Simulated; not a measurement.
# Ti3N2O: one candidate of a structure search

Where does this trial cell of Ti3N2O go when cell and atoms are let free?

Method: DFT PBE, scalar-relativistic, plane waves, PAW.

## 1. The system as given

The structure is hexagonal, space group P-6m2 (No. 187). Conventional cell: a = 2.966 Å, b = 2.966 Å, c = 9.505 Å, α = 90.00°, β = 90.00°, γ = 120.00°. Around Ti (site symmetry -6m2) lie 6 N at 2.33 Å. Ti (site symmetry 3m) is surrounded by 3 N at 2.33 Å and 3 O at 2.33 Å. Around N (site symmetry 3m) lie 6 Ti at 2.33 Å. O (site symmetry -6m2) is surrounded by 6 Ti at 2.33 Å.

Coordinates:

```
Ti N O
1.0
     2.96620    0.00000    0.00000
    -1.48310    2.56881    0.00000
     0.00000    0.00000    9.50545
Ti N O
3 2 1
Direct
  0.66667 0.33333 0.00000
  0.66667 0.33333 0.33333
  0.66667 0.33333 0.66667
  0.00000 0.00000 0.16667
  0.00000 0.00000 0.83333
  0.00000 0.00000 0.50000
```

The start is an ordering of an alloy on its end members' structure types: elements ordered on the sites of the TiO type, N/O on O (P-6m2, No. 187).

## 2. A first look at the guess

File input.yaml:

```yaml
crystal:
  lattice:
    - [2.96620212, 0.0, 0.0]
    - [-1.48310106, 2.56880639, 0.0]
    - [0.0, 0.0, 9.50544981]
  atoms:
    - { symbol: Ti, position: [0.66666667, 0.33333333, 0.0], spin: 1.0 }
    - { symbol: Ti, position: [0.66666667, 0.33333333, 0.33333333], spin: 1.0 }
    - { symbol: Ti, position: [0.66666667, 0.33333333, 0.66666667], spin: 1.0 }
    - { symbol: "N", position: [0.0, 0.0, 0.16666667] }
    - { symbol: "N", position: [0.0, 0.0, 0.83333333] }
    - { symbol: O, position: [0.0, 0.0, 0.5] }
basis:
  ecutwfc: 420
kpoints:
  mp_grid: { grid: [6, 6, 2] }
hamiltonian:
  xc: pbe
scf:
  occupations: { method: gaussian, width: 0.1 }
  lower_state_search: "off"
output:
  forces: true
  stress: true
  eigenvalues: true
  populations: true
magnetization:
  spin_polarized: true
```

Command:

```console
> dft run input.yaml --threads 1 --pin off --max-ram 2560MiB --backend cpu --events-out ev --progress --plain --runs-dir out
```

The log of the run, cut to the lines that bear on the results:

```text
[...]
SCF converged after 17 iterations
Magnetization: 1.8053 μB (26.9027 up, 25.0973 down)
Absolute magnetization: 2.0174 μB (∫|ρ↑−ρ↓|, with the PAW one-centre terms)
Spin contamination: 0.0165 ħ² per cell (⟨S²⟩ above its minimum at these occupations)
Per-site moments (μB) at R_I (Å): [(0.5459320193760778, 0.9623375397603455), (0.3192072145568039, 0.9623375131338152), (0.3192072145568042, 0.9623375131338151), (-0.04547426389507017, 0.9623375131338152), (-0.0454742638950701, 0.9623375131338151), (-0.004464926466725864, 0.9623375397603455)]
Free energy (F): -8839.763467 eV
[...]
E sigma→0 (E₀):  -8839.754889 eV
Entropy (-TS):   -0.017156 eV (-2.859 meV/atom)
[...]
  atom   4  N      0.00000000     0.00000000     0.31592433
  atom   5  N      0.00000000     0.00000000    -0.31592433
  atom   6  O      0.00000000     0.00000000     0.00000000
[...]
--- Stress (GPa, compression-positive) ---
      -16.074640       0.000000       0.000000
       -0.000000     -16.074640       0.000000
        0.000000       0.000000     -67.653514
  P = ⅓ Tr σ = -33.2676 GPa (-332.676 kbar)
--- Band table (eV; the first three rows and the last of 28) ---
[...]
--- Löwdin populations: 6 sites ---
  site symbol       q [e]    m [muB]
     0     Ti     11.0943     0.8551
     1     Ti     11.1287     0.5002
     2     Ti     11.1287     0.5002
     3      N      5.7977    -0.0544
     4      N      5.7977    -0.0544
     5      O      6.7790    -0.0080
  spilling = 0.005268 (of n_electrons = 52.000000)
```

Wall time 20 s (1 thread of Intel Xeon at 2.70GHz, shared host); peak memory 0.37 GiB.

Per atom:

| atom | moment in the atom's sphere (μB) | Löwdin electrons |
| --- | --- | --- |
| Ti1 | 0.55 | 11.09 |
| Ti2 | 0.32 | 11.13 |
| Ti3 | 0.32 | 11.13 |
| N4 | -0.05 | 5.80 |
| N5 | -0.05 | 5.80 |
| O6 | 0.00 | 6.78 |

The Löwdin counts miss 0.27 of the 52 electrons, which the atomic orbitals do not span, so they are no charges.

From the probe: pressure -33.3 GPa, largest force 1.87 eV/Å, gap on this mesh none (metal). A guess like this is first relaxed loosely on the coarse mesh.

## 3. A loose first relaxation

input.yaml, as its differences from that of step 2:

```diff
@@ -28 +28,6 @@
   spin_polarized: true
+relax:
+  adjacent_minimum: "off"
+  f_tol: 0.04
+  max_steps: 70
+  cell: { stress_tol: 0.4 }
```

Command:

```console
> dft run input.yaml --threads 1 --pin off --max-ram 2560MiB --backend cpu --events-out ev --progress --plain --runs-dir out
```

The log of the run:

```text
Warning: RAYON_NUM_THREADS=1 ignored (pool sized by the plan → 1); use --threads N
Engine: dft, x86_64-unknown-linux-gnu
Pseudopotentials: kind: paw
Pseudopotential: Ti, paw, valence charge 12, recommended cutoff 420 eV (normal), Ti.paw
Pseudopotential: N, paw, valence charge 5, recommended cutoff 420 eV (normal), N.paw
Pseudopotential: O, paw, valence charge 6, recommended cutoff 420 eV (normal), O.paw
Functional definition: PBE
  parameter kappa = 0.804
  parameter beta = 0.06672455060314922
  exchange = pbe_x(kappa = kappa, mu = beta*pi^2/3)
  correlation = pbe_c(beta = beta)
Crystal: 6 atoms, lattice volume = 72.428 Å³
Basis set: ecut = 420 eV, 1387 PW (Γ), exchange–correlation on 40×40×128 points (8 copies of the dense FFT grid, shifted against one another)
Bands: 34, of which v1, the nominal top of the filled ones, is band 26 counted from 1 (25 counted from 0)
Symmetry: 12 space group operations
Space group: P-6m2 (ITA 187), of the structure as read, at distance tolerance 4.2e-5 Å
Magnetic group: BNS 187.209 (UNI 1439), of the structure as read, at distance tolerance 4.2e-5 Å
k-points: 14 of 72 (time reversal used)
Non-local potential: Ti, projectors of the file, l = 0: 3, l = 1: 2, l = 2: 3, l = 3: 1
Non-local potential: N, projectors of the file, l = 0: 2, l = 1: 2, l = 2: 1
Non-local potential: O, projectors of the file, l = 0: 2, l = 1: 2, l = 2: 1
PAW form: soft (Blöchl's): semilocal exchange-correlation on the pseudo side does not see the compensation charge
PAW one-centre angular grid: Ti, 590 points (default); XC on 64 Gauss nodes
PAW one-centre angular grid: N, 110 points (default); XC on 64 Gauss nodes
PAW one-centre angular grid: O, 110 points (default); XC on 64 Gauss nodes
Initial density: superposition of atomic densities (chi_scale 0.1, normalization cell, long waves 10 % of neutral atoms (reshape's long-wave potential 1.10 eV rms, cloud 2.31 Å wide))
Starting moments: Σ|m| = 3 μB on 3 of 6 sites
Initial wavefunctions: pseudopotential atomic-orbital guess
Functional: x = pbe(κ = 0.804, μ = 0.2195149727645171), c = pbe(β = 0.06672455060314922)
SCF iter   1: F=—  HF=-8845.928798 eV  |F-HF|=—  |Δ(HF+E_count)|=         —  Δρ=1.08e-1 (↑1.01e-1 ↓1.08e-1)  dr2=1.53e2  dr2_m=5.16e-1  M=2.096 μB ∫|m|=2.237 μB  β_m=0.30  ethr=3.10e-3  ⟨swp⟩=4.8  Hψ=3592  notcnv=0
preconditioner: auto → Kerker (q_TF=auto, 2.582 Å⁻¹)  [metal: Δε(μ)=0.030 eV  Ē_g=7.072 eV  σ=0.100 eV  W_gap=0.17  n_scr=24 (ndim 8)  ℏωp=23.1 eV  f_vac=0.000  D(μ)=5.37/eV (n_scr^D=64)]
spin=Collinear: Kerker preconditioning applied to the charge; magnetization (m = ρ↑ − ρ↓) channel mixes plain (no charge-response kernel on spin).
SCF iter   2: F=—  HF=-8841.045322 eV  |F-HF|=—  |Δ(HF+E_count)|=    4.88e0  Δρ=4.53e-2 (↑4.53e-2 ↓2.85e-2)  dr2=1.08e1  dr2_m=4.51e-1  M=1.767 μB ∫|m|=1.986 μB  β_m=0.30  ethr=3.10e-3  ⟨swp⟩=3.2  Hψ=2180  notcnv=0  defer=49
SCF iter   3: F=—  HF=-8840.554011 eV  |F-HF|=—  |Δ(HF+E_count)|=   4.91e-1  Δρ=2.68e-2 (↑2.68e-2 ↓2.29e-2)  dr2=8.05e0  dr2_m=2.24e-1  M=1.785 μB ∫|m|=2.016 μB  β_m=0.30  ethr=3.10e-3  ⟨swp⟩=2.1  Hψ=1385  notcnv=0  defer=60
SCF iter   4: F=—  HF=-8840.047034 eV  |F-HF|=—  |Δ(HF+E_count)|=   5.07e-1  Δρ=2.15e-2 (↑1.56e-2 ↓2.15e-2)  dr2=1.51e0  dr2_m=1.05e-1  M=1.805 μB ∫|m|=2.036 μB  β_m=0.30  ethr=3.10e-3  ⟨swp⟩=2.8  Hψ=1367  notcnv=0  defer=59
SCF iter   5: F=—  HF=-8839.843600 eV  |F-HF|=—  |Δ(HF+E_count)|=   2.03e-1  Δρ=1.20e-2 (↑1.18e-2 ↓1.20e-2)  dr2=1.03e0  dr2_m=6.35e-2  M=1.807 μB ∫|m|=2.020 μB  β_m=0.30  ethr=2.90e-3  ⟨swp⟩=2.0  Hψ=1323  notcnv=0  defer=58
SCF iter   6: F=—  HF=-8839.725315 eV  |F-HF|=—  |Δ(HF+E_count)|=   1.18e-1  Δρ=1.12e-2 (↑9.57e-3 ↓1.12e-2)  dr2=1.39e-1  dr2_m=4.96e-2  M=1.796 μB ∫|m|=2.008 μB  β_m=0.30  ethr=1.98e-3  ⟨swp⟩=2.4  Hψ=1220  notcnv=0  defer=60
Mixer restart at iter 6: flushing history
spin-set hold released at iteration 6 (site moments contracting): the magnetisation degrees of freedom join the quasi-Newton model from the next iteration; the mixer history was flushed
SCF iter   7: F=—  HF=-8839.739416 eV  |F-HF|=—  |Δ(HF+E_count)|=   1.41e-2  Δρ=8.61e-3 (↑7.47e-3 ↓8.61e-3)  dr2=9.30e-2  dr2_m=2.92e-2  M=1.800 μB ∫|m|=2.010 μB  β_m=0.65  ethr=2.67e-4  ⟨swp⟩=2.0  Hψ=1233  notcnv=0  defer=62
SCF iter   8: F=—  HF=-8839.765192 eV  |F-HF|=—  |Δ(HF+E_count)|=   2.58e-2  Δρ=1.47e-3 (↑1.47e-3 ↓1.43e-3)  dr2=2.07e-2  dr2_m=6.52e-4  M=1.814 μB ∫|m|=2.018 μB  β_m=0.82  ethr=1.79e-4  ⟨swp⟩=2.2  Hψ=1555  notcnv=0  defer=62
SCF iter   9: F=—  HF=-8839.764625 eV  |F-HF|=—  |Δ(HF+E_count)|=   5.68e-4  Δρ=1.27e-3 (↑1.25e-3 ↓1.27e-3)  dr2=4.99e-3  dr2_m=3.06e-5  M=1.808 μB ∫|m|=2.017 μB  β_m=0.73  ethr=3.98e-5  ⟨swp⟩=2.0  Hψ=1208  notcnv=0  defer=61
SCF iter  10: F=—  HF=-8839.763678 eV  |F-HF|=—  |Δ(HF+E_count)|=   9.46e-4  Δρ=4.13e-4 (↑3.66e-4 ↓4.13e-4)  dr2=3.11e-3  dr2_m=2.22e-5  M=1.811 μB ∫|m|=2.021 μB  β_m=0.71  ethr=9.59e-6  ⟨swp⟩=2.0  Hψ=1502  notcnv=0  defer=64
SCF iter  11: F=—  HF=-8839.763549 eV  |F-HF|=—  |Δ(HF+E_count)|=   1.29e-4  Δρ=3.60e-4 (↑3.60e-4 ↓2.94e-4)  dr2=6.21e-4  dr2_m=8.41e-6  M=1.807 μB ∫|m|=2.019 μB  β_m=0.65  ethr=5.98e-6  ⟨swp⟩=1.3  Hψ=898  notcnv=0  defer=64
SCF iter  12: F=—  HF=-8839.763472 eV  |F-HF|=—  |Δ(HF+E_count)|=   7.68e-5  Δρ=1.93e-4 (↑8.69e-5 ↓1.93e-4)  dr2=3.40e-4  dr2_m=5.28e-6  M=1.807 μB ∫|m|=2.020 μB  β_m=0.68  ethr=1.19e-6  ⟨swp⟩=2.0  Hψ=1185  notcnv=0  defer=64
SCF iter  13: F=—  HF=-8839.763472 eV  |F-HF|=—  |Δ(HF+E_count)|=   2.39e-7  Δρ=9.58e-5 (↑7.95e-5 ↓9.58e-5)  dr2=9.04e-5  dr2_m=8.49e-7  M=1.806 μB ∫|m|=2.018 μB  β_m=0.64  ethr=6.54e-7  ⟨swp⟩=1.7  Hψ=959  notcnv=0  defer=64
SCF iter  14: F=—  HF=-8839.763468 eV  |F-HF|=—  |Δ(HF+E_count)|=   4.15e-6  Δρ=6.33e-5 (↑3.02e-5 ↓6.33e-5)  dr2=2.25e-5  dr2_m=3.55e-7  M=1.805 μB ∫|m|=2.018 μB  β_m=0.62  ethr=1.74e-7  ⟨swp⟩=2.0  Hψ=966  notcnv=0  defer=64
SCF iter  15: F=—  HF=-8839.763467 eV  |F-HF|=—  |Δ(HF+E_count)|=   6.71e-7  Δρ=1.14e-5 (↑1.14e-5 ↓9.33e-6)  dr2=1.41e-7  dr2_m=4.17e-8  M=1.805 μB ∫|m|=2.017 μB  β_m=0.81  ethr=4.32e-8  ⟨swp⟩=1.5  Hψ=996  notcnv=0  defer=64
iter 16 did not close the SCF: its close was put off for a magnetic moment that had not settled (scf_convergence_deferred on its scf_iter line)
SCF iter  16: F=-8839.763467 eV  HF=-8839.763467 eV  |F-HF|=6.55e-10  |Δ(HF+E_count)|=   1.58e-7  Δρ=3.40e-6 (↑2.86e-6 ↓3.40e-6)  dr2=1.47e-8  dr2_m=3.49e-9  M=1.805 μB ∫|m|=2.017 μB  β_m=0.88  ethr=1.92e-10  ⟨swp⟩=10.0  Hψ=4178  notcnv=0
SCF iter  17: F=-8839.763467 eV  HF=-8839.763467 eV  |F-HF|=8.51e-9  |Δ(HF+E_count)|=   1.00e-8  Δρ=1.22e-6 (↑1.22e-6 ↓7.96e-7)  dr2=9.51e-9  dr2_m=1.63e-10  M=1.805 μB ∫|m|=2.017 μB  ethr=2.82e-11  ⟨swp⟩=2.0  Hψ=2634  notcnv=0
SCF 1 converged in 17 iterations: F = -8839.763467 eV  dr2 = 9.51e-9
relax step   1: F+E_penalty+E_count = -8839.76346706 eV  Δ(F+E_penalty+E_count) = +0.000e0 eV  max|allowed force component| = 1.872e0 eV/Å  Δτ_max = 0.0000 Å  P = -33.268 GPa  Ω = 72.428 Å³  (17 SCF iters, dr2 threshold 1.00e-7 eV, accepted)
[... from here on, the SCF cycles and remarks between the steps are left out ...]
relax step   2: F+E_penalty+E_count = -8841.32832946 eV  Δ(F+E_penalty+E_count) = -1.565e0 eV  max|allowed force component| = 1.195e0 eV/Å  Δτ_max = 0.0438 Å  P = -26.199 GPa  Ω = 67.799 Å³  energy of the carried Pulay correction = +1.282e-2 eV  (12 SCF iters, dr2 threshold 6.00e-7 eV, accepted)
relax step   3: F+E_penalty+E_count = -8842.36279435 eV  Δ(F+E_penalty+E_count) = -1.034e0 eV  max|allowed force component| = 3.242e-1 eV/Å  Δτ_max = 0.0299 Å  P = -12.843 GPa  Ω = 62.635 Å³  energy of the carried Pulay correction = +2.816e-2 eV  (12 SCF iters, dr2 threshold 6.00e-7 eV, accepted)
relax step   4: F+E_penalty+E_count = -8842.60077357 eV  Δ(F+E_penalty+E_count) = -2.380e-1 eV  max|allowed force component| = 2.414e-1 eV/Å  Δτ_max = 0.0229 Å  P = +2.806 GPa  Ω = 58.673 Å³  energy of the carried Pulay correction = +4.075e-2 eV  (11 SCF iters, dr2 threshold 6.00e-7 eV, accepted)
relax step   5: F+E_penalty+E_count = -8842.61716442 eV  Δ(F+E_penalty+E_count) = -1.639e-2 eV  max|allowed force component| = 5.410e-2 eV/Å  Δτ_max = 0.0220 Å  P = +0.158 GPa  Ω = 59.191 Å³  energy of the carried Pulay correction = +3.906e-2 eV  (9 SCF iters, dr2 threshold 6.00e-7 eV, accepted)
relax step   6: F+E_penalty+E_count = -8842.61789777 eV  Δ(F+E_penalty+E_count) = -7.334e-4 eV  max|allowed force component| = 6.836e-2 eV/Å  Δτ_max = 0.0075 Å  P = -0.092 GPa  Ω = 59.243 Å³  energy of the carried Pulay correction = +3.889e-2 eV  (9 SCF iters, dr2 threshold 6.00e-7 eV, accepted)
relax step   7: F+E_penalty+E_count = -8842.61810245 eV  Δ(F+E_penalty+E_count) = -2.047e-4 eV  max|allowed force component| = 4.859e-3 eV/Å  Δτ_max = 0.0033 Å  P = -0.014 GPa  Ω = 59.241 Å³  energy of the carried Pulay correction = +3.890e-2 eV  (9 SCF iters, dr2 threshold 2.92e-7 eV, accepted)
relax step   8: F+E_penalty+E_count = -8842.60250150 eV  Δ(F+E_penalty+E_count) = +1.560e-2 eV  max|allowed force component| = 4.293e-3 eV/Å  Δτ_max = 0.0000 Å  P = -0.414 GPa  Ω = 59.241 Å³  stress off target by 4.75e-1 GPa  SCF on the basis re-selected at this cell (its energy is not comparable with the rows above)  (8 SCF iters)
relax step   9: F+E_penalty+E_count = -8842.60296044 eV  Δ(F+E_penalty+E_count) = -4.589e-4 eV  max|allowed force component| = 7.829e-4 eV/Å  Δτ_max = 0.0003 Å  P = +0.011 GPa  Ω = 59.139 Å³  energy of the carried Pulay correction = +3.300e-4 eV  (7 SCF iters, dr2 threshold 5.64e-7 eV, accepted)
relax step  10: F+E_penalty+E_count = -8842.60252466 eV  Δ(F+E_penalty+E_count) = +4.358e-4 eV  max|allowed force component| = 8.130e-4 eV/Å  Δτ_max = 0.0000 Å  P = +0.004 GPa  Ω = 59.139 Å³  stress off target by 4.98e-3 GPa  SCF on the basis re-selected at this cell (its energy is not comparable with the rows above)  (4 SCF iters)
basis re-selected at this cell: Δ(F+E_penalty+E_count) = +4.358e-4 eV, ΔP = -0.007 GPa vs the last step (what re-selecting the basis moved, of the pressure what is left beyond the Pulay correction that the steps carried, after the strain that the cell walked since its last selection, with what the two solves' SCF thresholds leave and, on support functions, any second-order correction that the steps lacked; it is no measure of the basis error at this ecutwfc). This SCF's stress stands 4.98e-3 GPa from its target on what of the cell is left free (relax.cell.stress_tol is 4.00e-1 GPa) and its largest allowed force component is 8.13e-4 eV/Å (relax.f_tol is 4.00e-2 eV/Å): within both
SCF converged after 4 iterations
Magnetization: 1.5434 μB (26.7717 up, 25.2283 down)
Absolute magnetization: 1.6580 μB (∫|ρ↑−ρ↓|, with the PAW one-centre terms)
Spin contamination: 0.0076 ħ² per cell (⟨S²⟩ above its minimum at these occupations)
Per-site moments (μB) at R_I (Å): [(0.36877577283512425, 0.8930908301183593), (0.2601780002544907, 0.869441925138668), (0.26017800025449056, 0.8694419251386676), (-0.018896548089368234, 0.869441925138668), (-0.018896548089368297, 0.8694419251386676), (-0.007545024022201934, 0.9047360387188221)]
Free energy (F): -8842.602525 eV
Harris-Foulkes:  -8842.602525 eV  (|F-HF|=5.53e-10)
Internal energy: -8842.584923 eV  (E = F + TS)
E sigma→0 (E₀):  -8842.593724 eV
Entropy (-TS):   -0.017602 eV (-2.934 meV/atom)
Fermi energy:    15.802138 eV
--- Per-component energies (eV) ---
  E_band       = -304.921809
  E_kinetic    = 1263.870998
  E_local      = -2582.067306  (includes V_loc(G=0)·N_el)
  E_nonlocal   = 159.705045
  E_hartree    = 1029.648066
  E_xc         = -491.956367
  E_vxc        = -620.570732  (∫ρ·V_xc dr)
  E_paw        = -3554.544711  (= ΣΔE_a)
  E_vpaw       = -585.158750  (= ΣTr[D̂ρ^β])
  E_aug_tail   = 0.003014  (compensation charges beyond the density's cutoff)
  E_ewald      = -4667.243661
  E_smearing   = -0.017602  (= −TS)
  E_closure    = 0.000000  (closes the sum)
  Σ components = -8842.602525   (vs F -8842.602525, Δ=0.00e0)
--- Forces (eV/Å), atoms counted from 1 ---
  atom   1  Ti     0.00000000     0.00000000     0.00000000
  atom   2  Ti    -0.00000000     0.00000000     0.00006624
  atom   3  Ti    -0.00000000     0.00000000    -0.00006624
  atom   4  N      0.00000000     0.00000000    -0.00081300
  atom   5  N      0.00000000     0.00000000     0.00081300
  atom   6  O     -0.00000000     0.00000000     0.00000000
  max |Σ_I F_I| component: 1.33e-15 eV/Å
--- Stress (GPa, compression-positive) ---
        0.004979       0.000000       0.000000
        0.000000       0.004979       0.000000
        0.000000       0.000000       0.003124
  P = ⅓ Tr σ = 0.0044 GPa (0.044 kbar)
--- Band table (eV; the first three rows and the last of 28) ---
  k-point 0 ↑: bands = ["-41.4467", "-41.4082", "-41.2465", "-17.8871", "-17.8458", "-17.4576", "-17.4576", "-17.4290", "-17.4290", "-17.3030", "-17.3030", "-17.2000", "-4.5875", "0.2321", "1.0914", "8.6223", "9.4497", "11.0961", "11.0961", "12.8404", "12.8404", "13.1862", "13.1862", "13.3884", "13.6965", "16.3773", "16.3773", "16.4997", "16.4997", "17.3064", "17.9132", "18.2177", "18.2177", "18.6130"]
[... 3 lines left out ...]
--- Relaxed structure (8 steps of the walk, 8 accepted, 2 SCFs on fresh bases) ---
  F+E_penalty+E_count = -8842.60252466 eV   max|allowed force component| = 8.130e-4 eV/Å   (the final SCF, on the basis selected at the relaxed cell)
  cell:  # Å, volume = 59.1385 Å³
    - [2.8857581789861984, 0.0, 0.0]
    - [-1.4428790894930992, 2.499139892180769, 0.0]
    - [0.0, 0.0, 8.200117116629364]
  atoms:
    - { symbol: Ti, position: [0.6666666666666667, 0.33333333333333337, -2.433303716150749e-19] }
    - { symbol: Ti, position: [0.6666666666666667, 0.33333333333333337, 0.32604789101611675] }
    - { symbol: Ti, position: [0.6666666666666667, 0.33333333333333337, 0.6739521089838835] }
    - { symbol: N, position: [-9.251858607474686e-18, -1.850371700815422e-17, 0.16861056157326848] }
    - { symbol: N, position: [-9.251858607474686e-18, -1.850371700815422e-17, 0.8313894384267316] }
    - { symbol: O, position: [-9.251858607474681e-18, -1.850371700815422e-17, 0.5] }
--- Löwdin populations: 6 sites ---
  site symbol       q [e]    m [muB]
     0     Ti     11.1914     0.6280
     1     Ti     11.1932     0.4553
     2     Ti     11.1932     0.4553
     3      N      5.7386    -0.0221
     4      N      5.7386    -0.0221
     5      O      6.7105    -0.0114
  spilling = 0.004512 (of n_electrons = 52.000000)
```

Run time: 1.8 min. Hardware: 1 thread of Intel Xeon at 2.70GHz, shared host; peak memory 0.39 GiB.

The steps of the relaxation:

| step | E - E(step 1) (eV/cell) | largest force component (eV/Å) | pressure (GPa) | volume (Å³) |
| --- | --- | --- | --- | --- |
| 1 | 0.0000 | 1.8725 | -33.27 | 72.43 |
| 2 | -1.5649 | 1.1952 | -26.20 | 67.80 |
| 3 | -2.5993 | 0.3242 | -12.84 | 62.63 |
| 4 | -2.8373 | 0.2414 | 2.81 | 58.67 |
| 5 | -2.8537 | 0.0541 | 0.16 | 59.19 |
| 6 | -2.8544 | 0.0684 | -0.09 | 59.24 |
| 7 | -2.8546 | 0.0049 | -0.01 | 59.24 |
| 8 | -2.8390 | 0.0043 | -0.41 | 59.24 |
| 9 | -2.8395 | 0.0008 | 0.01 | 59.14 |
| 10 | -2.8391 | 0.0008 | 0.00 | 59.14 |

Step 1 is the start. Steps 8, 10 each repeat the geometry before them on a plane-wave basis chosen anew, so the energy can jump there without any move.

|  | before | after | change |
| --- | --- | --- | --- |
| a (Å) | 2.966 | 2.886 | -2.7 % |
| b (Å) | 2.966 | 2.886 | -2.7 % |
| c (Å) | 9.505 | 8.200 | -13.7 % |
| volume (Å³/atom) | 12.07 | 9.86 | -18.3 % |
| shortest distance (Å) | 2.333 | 2.108 | -9.7 % |
| space group (0.01 Å) | P-6m2 | P-6m2 | same |

Forces and stress were held to the start's 12 operations: a distortion of lower symmetry was not tested.

Site by site:

| atom | moment in the atom's sphere (μB) | Löwdin electrons |
| --- | --- | --- |
| Ti1 | 0.37 | 11.19 |
| Ti2 | 0.26 | 11.19 |
| Ti3 | 0.26 | 11.19 |
| N4 | -0.02 | 5.74 |
| N5 | -0.02 | 5.74 |
| O6 | -0.01 | 6.71 |

The Löwdin counts miss 0.23 of the 52 electrons, which the atomic orbitals do not span, so they are no charges.

[end of part 1 of 3]
